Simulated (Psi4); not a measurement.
**SiNH4ClO (SMILES N[SiH](O)Cl): MP3/6-31G(d) (spherical functions)**

What is the vertical ionisation energy of SiNH4ClO at MP3/6-31G* (spherical functions)? 

Program for the calculation: Psi4 1.11.

4 further runs of the same task are left out: 3 that didn't finish, 1 set aside as unsound or not needed.

**1. The system as given**

SiNH4ClO: 8 atoms, total charge 0, spin state singlet. SMILES: `N[SiH](O)Cl`. The coordinates come from a PBE0-D4/def2-TZVP relaxation. This is one conformer, not always the lowest.

Bond lengths: N1–Si2 1.700 Å, Si2–O3 1.631 Å, Si2–Cl4 2.058 Å, N1–H5 1.006 Å, N1–H6 1.007 Å, Si2–H7 1.474 Å, O3–H8 0.960 Å. Angles: N1–Si2–O3 111.2°, N1–Si2–Cl4 104.5°, O3–Si2–Cl4 112.6°, N1–Si2–H7 117.4°, O3–Si2–H7 103.8°, Cl4–Si2–H7 107.5°, Si2–N1–H5 120.7°, Si2–N1–H6 121.4°, Si2–O3–H8 116.7°, H5–N1–H6 112.4°.

**2. The energy at MP3/6-31G(d) (spherical functions)**

File run_ase.py:

```python
import numpy as np
from ase.calculators.psi4 import Psi4
from ase import Atoms

a = Atoms(['N', 'Si', 'O', 'Cl', 'H', 'H', 'H', 'H'], positions=[
    [-0.749800, 0.885600, -0.289000],
    [0.524400, -0.226200, -0.115300],
    [0.551300, -0.861300, 1.386900],
    [0.173100, -1.641600, -1.566900],
    [-1.217200, 0.998000, -1.172700],
    [-0.806900, 1.712400, 0.283000],
    [1.896700, 0.277200, -0.308600],
    [-0.279500, -1.201200, 1.726700],
])
calc = Psi4(atoms=a, method='mp3', basis='6-31G*', memory='2200MB', num_threads=1, charge=0, multiplicity=1, label='psi4-calc')
calc.psi4.set_options({'puream': True, 'e_convergence': 1e-09, 'd_convergence': 1e-08, 'scf_type': 'pk', 'num_frozen_docc': 12, 'mp_type': 'conv'})
a.calc = calc

print(f'energy: {a.get_potential_energy():.6f} eV')
```

Launch:

```console
python run_ase.py
```

psi4-calc.dat:

```text
=> Loading Basis Set <=

    Name: 6-31G*
    Role: ORBITAL
    Keyword: BASIS

         ---------------------------------------------------------
                                   SCF
                              RHF Reference
                        1 Threads,   2098 MiB Core
         ---------------------------------------------------------

  ==> Geometry <==

    Molecular point group: c1
    Full point group: C1

    Geometry (in Angstrom), charge = 0, multiplicity = 1:

       Center              X                  Y                   Z               Mass
    ------------   -----------------  -----------------  -----------------  -----------------
         N           -0.941938212427     1.538429326716     0.116768640075    14.003074004430
         SI           0.332261787573     0.426629326716     0.290468640075    27.976926534650
         O            0.359161787573    -0.208470673284     1.792668640075    15.994914619570
         CL          -0.019038212427    -0.988770673284    -1.161131359925    34.968852682000
         H           -1.409338212427     1.650829326716    -0.766931359925     1.007825032230
         H           -0.999038212427     2.365229326716     0.688768640075     1.007825032230
         H            1.704561787573     0.930029326716     0.097168640075     1.007825032230
         H           -0.471638212427    -0.548370673284     2.132468640075     1.007825032230

  Running in c1 symmetry.

  Rotational constants: A =      0.21839  B =      0.11444  C =      0.08350 [cm^-1]
  Rotational constants: A =   6547.11981  B =   3430.81627  C =   2503.36191 [MHz]
  Nuclear repulsion =  228.759091773363366

  Charge       = 0
  Multiplicity = 1
  Electrons    = 50
  Nalpha       = 25
  Nbeta        = 25

  ==> Algorithm <==

  SCF Algorithm Type is PK.
  DIIS enabled.
  MOM disabled.
  Fractional occupation disabled.
  Guess Type is SAD.
  Energy threshold   = 1.00e-09
  Density threshold  = 1.00e-08
  Integral threshold = 1.00e-12

  ==> Primary Basis <==

  Basis Set: 6-31G*
    Blend: 6-31G*
    Number of shells: 36
    Number of basis functions: 72
    Number of Cartesian functions: 76
    Spherical Harmonics?: true
    Max angular momentum: 2

  ==> Integral Setup <==

  Using in-core PK algorithm.
   Calculation information:
      Number of atoms:                   8
      Number of AO shells:              36
      Number of primitives:            100
      Number of atomic orbitals:        76
      Number of basis functions:        72

      Integral cutoff                 1.00e-12
      Number of threads:                 1

  Performing in-core PK
  Using 6909012 doubles for integral storage.
  We computed 203186 shell quartets total.
  Whereas there are 222111 unique shell quartets.

  ==> DiskJK: Disk-Based J/K Matrices <==

    J tasked:                  Yes
    K tasked:                  Yes
    wK tasked:                  No
    Memory [MiB]:             1573
    Schwarz Cutoff:          1E-12

  Minimum eigenvalue in the overlap matrix is 1.5763866363E-02.
  Reciprocal condition number of the overlap matrix is 3.6020430286E-03.
    Using symmetric orthogonalization.

  ==> Pre-Iterations <==

  SCF Guess: Superposition of Atomic Densities via on-the-fly atomic UHF (no occupation information).

   -------------------------
    Irrep   Nso     Nmo
   -------------------------
     A         72      72
   -------------------------
    Total      72      72
   -------------------------

  ==> Iterations <==

                        Total Energy        Delta E     RMS |[F,P]|

   @RHF iter SAD:  -879.47155819462137   -8.79472e+02   0.00000e+00
   @RHF iter   1:  -880.02460910204763   -5.53051e-01   7.55310e-03 ADIIS/DIIS
   @RHF iter   2:  -880.12570255620972   -1.01093e-01   4.22547e-03 ADIIS/DIIS
   @RHF iter   3:  -880.16104970083393   -3.53471e-02   5.18407e-04 ADIIS/DIIS
   @RHF iter   4:  -880.16201774965441   -9.68049e-04   1.44693e-04 ADIIS/DIIS
   @RHF iter   5:  -880.16208253162222   -6.47820e-05   4.30193e-05 DIIS
   @RHF iter   6:  -880.16208842132153   -5.88970e-06   1.03478e-05 DIIS
   @RHF iter   7:  -880.16208905430108   -6.32980e-07   2.51725e-06 DIIS
   @RHF iter   8:  -880.16208910135424   -4.70532e-08   7.54710e-07 DIIS
   @RHF iter   9:  -880.16208910581986   -4.46562e-09   1.51688e-07 DIIS
   @RHF iter  10:  -880.16208910596924   -1.49385e-10   4.26393e-08 DIIS
   @RHF iter  11:  -880.16208910598243   -1.31877e-11   1.10375e-08 DIIS
   @RHF iter  12:  -880.16208910598345   -1.02318e-12   2.70993e-09 DIIS
  Energy and wave function converged.

  ==> Post-Iterations <==

    Orbital Energies [Eh]
    ---------------------

    Doubly Occupied:

       1A   -104.798957     2A    -68.834892     3A    -20.572328
       4A    -15.553872     5A    -10.541242     6A     -8.009315
       7A     -8.006925     8A     -8.006860     9A     -6.185549
      10A     -4.293344    11A     -4.292181    12A     -4.291037
      13A     -1.356030    14A     -1.158569    15A     -1.087828
      16A     -0.763284    17A     -0.683921    18A     -0.668442
      19A     -0.579595    20A     -0.577817    21A     -0.529326
      22A     -0.501478    23A     -0.461159    24A     -0.453790
      25A     -0.424547

    Virtual:

      26A      0.176623    27A      0.187773    28A      0.196592
      29A      0.263594    30A      0.268572    31A      0.297084
      32A      0.312734    33A      0.347178    34A      0.407753
      35A      0.511092    36A      0.528532    37A      0.594862
      38A      0.650864    39A      0.686143    40A      0.734240
      41A      0.793611    42A      0.805460    43A      0.865247
      44A      0.901393    45A      1.046742    46A      1.076496
      47A      1.116928    48A      1.144271    49A      1.152539
      50A      1.158877    51A      1.197991    52A      1.217663
      53A      1.233088    54A      1.279052    55A      1.306232
      56A      1.307987    57A      1.359888    58A      1.424708
      59A      1.486844    60A      1.525627    61A      1.592644
      62A      1.796731    63A      1.987995    64A      2.039372
      65A      2.055886    66A      2.201261    67A      2.294740
      68A      2.491324    69A      2.675008    70A      2.746850
      71A      2.770428    72A      2.966596

    Final Occupation by Irrep:
              A
    DOCC [    25 ]
    NA   [    25 ]
    NB   [    25 ]

  @RHF Final Energy:  -880.16208910598345

   => Energetics <=

    Nuclear Repulsion Energy =            228.7590917733633660
    One-Electron Energy =               -1672.5777894200050468
    Two-Electron Energy =                 563.6566085406583397
    Total Energy =                       -880.1620891059834548

Computation Completed

Properties will be evaluated at   0.000000,   0.000000,   0.000000 [a0]

Properties computed using the SCF density matrix

 Multipole Moments:

 ------------------------------------------------------------------------------------
     Multipole            Electronic (a.u.)      Nuclear  (a.u.)        Total (a.u.)
 ------------------------------------------------------------------------------------

 L = 1.  Multiply by 2.5417464519 to convert [e a0] to [Debye]
 Dipole X            :          0.3773300           -1.0728176           -0.6954876
 Dipole Y            :         -4.1039967            5.0317101            0.9277135
 Dipole Z            :         -2.7904669            3.0944870            0.3040201
 Magnitude           :                                                    1.1986590

 ------------------------------------------------------------------------------------

	total time  =          2 seconds =       0.03 minutes
 MINTS: Wrapper to libmints.

   Calculation information:
      Number of threads:                 1
      Number of atoms:                   8
      Number of AO shells:              36
      Number of SO shells:              36
      Number of primitives:            100
      Number of atomic orbitals:        76
      Number of basis functions:        72

      Number of irreps:                  1
      Integral cutoff                 1.00e-12
      Number of functions per irrep: [  72 ]

 OEINTS: Overlap, kinetic, potential, dipole, and quadrupole integrals
         stored in file 35.

      Computing two-electron integrals...done
      Computed 3207366 non-zero two-electron integrals.
        Stored in file 33.

  Module OCC Options:
  ----------------------------------------------------------------------------
  ACTIVE                        => (empty)
  BASIS_RELATIVISTIC            => (empty)
  BENCH                         => (empty)
  CACHELEVEL                    => (empty)
  CCL_ENERGY                    => (empty)
  CC_MAXITER                    => (empty)
  CC_TYPE                       => (empty)
  CEPA_OS_SCALE                 => (empty)
  CEPA_SOS_SCALE                => (empty)
  CEPA_SS_SCALE                 => (empty)
  CEPA_TYPE                     => (empty)
  CI_TYPE                       => (empty)
  CUBEPROP_BASIS_FUNCTIONS      => (empty)
  CUBEPROP_FILEPATH             => (empty)
  CUBEPROP_ISOCONTOUR_THRESHOLD => (empty)
  CUBEPROP_ORBITALS             => (empty)
  CUBEPROP_TASKS                => (empty)
  CUBIC_BASIS_TOLERANCE         => (empty)
  CUBIC_BLOCK_MAX_POINTS        => (empty)
  CUBIC_GRID_OVERAGE            => (empty)
  CUBIC_GRID_SPACING            => (empty)
  CUTOFF                        => (empty)
  DDX                           => (empty)
  DEBUG                         => (empty)
  DERTYPE                       => (empty)
  DF_BASIS_CC                   => (empty)
  DIE_IF_NOT_CONVERGED          => (empty)
  DIIS_MAX_VECS                 => (empty)
  DIIS_MIN_VECS                 => (empty)
  DKH_ORDER                     => (empty)
  DOCC                          => (empty)
  DO_DIIS                       => (empty)
  DO_LEVEL_SHIFT                => (empty)
  DO_SCS                        => (empty)
  DO_SOS                        => (empty)
  E3_SCALE                      => (empty)
  EA_POLES                      => (empty)
  EKT_EA                        => (empty)
  EKT_IP                        => (empty)
  EP_EA_POLES                   => (empty)
  EP_IP_POLES                   => (empty)
  EP_MAXITER                    => (empty)
  EXTERNAL_POTENTIAL_SYMMETRY   => (empty)
  E_CONVERGENCE                 => 1e-09           !
  FREEZE_CORE                   => (empty)
  FREEZE_CORE_POLICY            => (empty)
  FROZEN_DOCC                   => (empty)
  FROZEN_UOCC                   => (empty)
  INTEGRAL_PACKAGE              => (empty)
  IP_POLES                      => (empty)
  LEVEL_SHIFT                   => (empty)
  LITERAL_CFOUR                 => (empty)
  LS_THC_BASIS_TOLERANCE        => (empty)
  LS_THC_DF                     => (empty)
  LS_THC_PRUNING_SCHEME         => (empty)
  LS_THC_RADIAL_POINTS          => (empty)
  LS_THC_SPHERICAL_POINTS       => (empty)
  LS_THC_S_EPSILON              => (empty)
  LS_THC_WEIGHTS_TOLERANCE      => (empty)
  MAT_NUM_COLUMN_PRINT          => (empty)
  MAX_MOGRAD_CONVERGENCE        => (empty)
  MAX_RADIAL_MOMENT             => (empty)
  MBIS_D_CONVERGENCE            => (empty)
  MBIS_MAXITER                  => (empty)
  MBIS_PRUNING_SCHEME           => (empty)
  MBIS_RADIAL_POINTS            => (empty)
  MBIS_SPHERICAL_POINTS         => (empty)
  MOGRAD_DAMPING                => (empty)
  MOLDEN_WITH_VIRTUAL           => (empty)
  MO_MAXITER                    => (empty)
  MO_READ                       => (empty)
  MO_STEP_MAX                   => (empty)
  MO_WRITE                      => (empty)
  MP2_OS_SCALE                  => (empty)
  MP2_SOS_SCALE                 => (empty)
  MP2_SOS_SCALE2                => (empty)
  MP2_SS_SCALE                  => (empty)
  MP2_TYPE                      => (empty)
  MP_TYPE                       => CONV            !
  NAT_ORBS                      => (empty)
  NUM_FROZEN_DOCC               => 12              !
  NUM_FROZEN_UOCC               => (empty)
  NUM_GPUS                      => (empty)
  OCC_ORBS_PRINT                => (empty)
  OEPROP                        => (empty)
  OPT_METHOD                    => (empty)
  ORBITAL_OPTIMIZER_PACKAGE     => (empty)
  ORB_OPT                       => FALSE           !
  ORB_RESP_SOLVER               => (empty)
  ORTH_TYPE                     => (empty)
  OS_SCALE                      => (empty)
  PARENT_SYMMETRY               => (empty)
  PCG_BETA_TYPE                 => (empty)
  PCG_CONVERGENCE               => (empty)
  PCG_MAXITER                   => (empty)
  PCM                           => (empty)
  PE                            => (empty)
  PRINT                         => (empty)
  PRINT_NOONS                   => (empty)
  PROPERTIES                    => (empty)
  PROPERTIES_ORIGIN             => (empty)
  PUREAM                        => TRUE            !
  QC_MODULE                     => (empty)
  RAS1                          => (empty)
  RAS2                          => (empty)
  RAS3                          => (empty)
  RAS4                          => (empty)
  RELATIVISTIC                  => (empty)
  RELAXED                       => (empty)
  REMP_A                        => (empty)
  RESTRICTED_DOCC               => (empty)
  RESTRICTED_UOCC               => (empty)
  RMS_MOGRAD_CONVERGENCE        => (empty)
  R_CONVERGENCE                 => (empty)
  SCF_TYPE                      => PK              !
  SCREENING                     => (empty)
  SCS_TYPE                      => (empty)
  SOCC                          => (empty)
  SOS_TYPE                      => (empty)
  SPIN_SCALE_TYPE               => NONE            !
  SS_SCALE                      => (empty)
  SYMMETRIZE                    => (empty)
  TPDM_ABCD_TYPE                => (empty)
  WFN                           => (empty)
  WFN_TYPE                      => OMP3            !
  WRITER_FILE_LABEL             => (empty)
  ZORA_BASIS_TOLERANCE          => (empty)
  ZORA_NR_DEBUG                 => (empty)
  ZORA_PRUNING_SCHEME           => (empty)
  ZORA_RADIAL_POINTS            => (empty)
  ZORA_SPHERICAL_POINTS         => (empty)

 ==============================================================================
 ==============================================================================
 ==============================================================================

                             MP3

 ==============================================================================
 ==============================================================================
 ==============================================================================

	MO spaces per irreps...

	IRREP   FC    OCC   VIR  FV
	==============================
	   A    12    13    47    0
	==============================

	Computing MP2 energy using SCF MOs (Canonical MP2)...
	==============================================================================
	Nuclear Repulsion Energy (a.u.)    :   228.75909177336337
	SCF Energy (a.u.)                  :  -880.16208910598345
	REF Energy (a.u.)                  :  -880.16208910598345
	Alpha-Alpha Contribution (a.u.)    :    -0.07080638197256
	Alpha-Beta Contribution (a.u.)     :    -0.40381583542689
	Beta-Beta Contribution (a.u.)      :    -0.07080638197256
	Scaled_SS Correlation Energy (a.u.):    -0.04720425464838
	Scaled_OS Correlation Energy (a.u.):    -0.48457900251227
	SCS-MP2 Total Energy (a.u.)        :  -880.69387236314424
	SOS-MP2 Total Energy (a.u.)        :  -880.68704969203839
	SCSN-MP2 Total Energy (a.u.)       :  -880.41132757052685
	SCS-MP2-VDW Total Energy (a.u.)    :  -880.74977975730235
	SOS-PI-MP2 Total Energy (a.u.)     :  -880.72743127558113
	MP2 Correlation Energy (a.u.)      :    -0.54542859937202
	MP2 Total Energy (a.u.)            :  -880.70751770535549
	==============================================================================

	Computing MP3 energy using SCF MOs (Canonical MP3)...
	==============================================================================
	Nuclear Repulsion Energy (a.u.)    :   228.75909177336337
	SCF Energy (a.u.)                  :  -880.16208910598345
	REF Energy (a.u.)                  :  -880.16208910598345
	Alpha-Alpha Contribution (a.u.)    :    -0.06693578472254
	Alpha-Beta Contribution (a.u.)     :    -0.43890426329882
	Beta-Beta Contribution (a.u.)      :    -0.06693578472254
	MP2.5 Correlation Energy (a.u.)    :    -0.55910221605797
	MP2.5 Total Energy (a.u.)          :  -880.72119132204148
	SCS-MP3 Total Energy (a.u.)        :  -880.70070917148723
	3rd Order Energy (a.u.)            :    -0.02734723337187
	MP3 Correlation Energy (a.u.)      :    -0.57277583274389
	MP3 Total Energy (a.u.)            :  -880.73486493872736
	==============================================================================

	total time  =          2 seconds =       0.03 minutes
```

The script printed:

```text
energy: -23966.016395 eV
```

It took 8.7 s on 1 thread of Intel Xeon Platinum 8259CL at 2.50GHz (Skylake/Cascade Lake), shared host; peak memory 0.37 GiB.

[end of part 1 of 2]
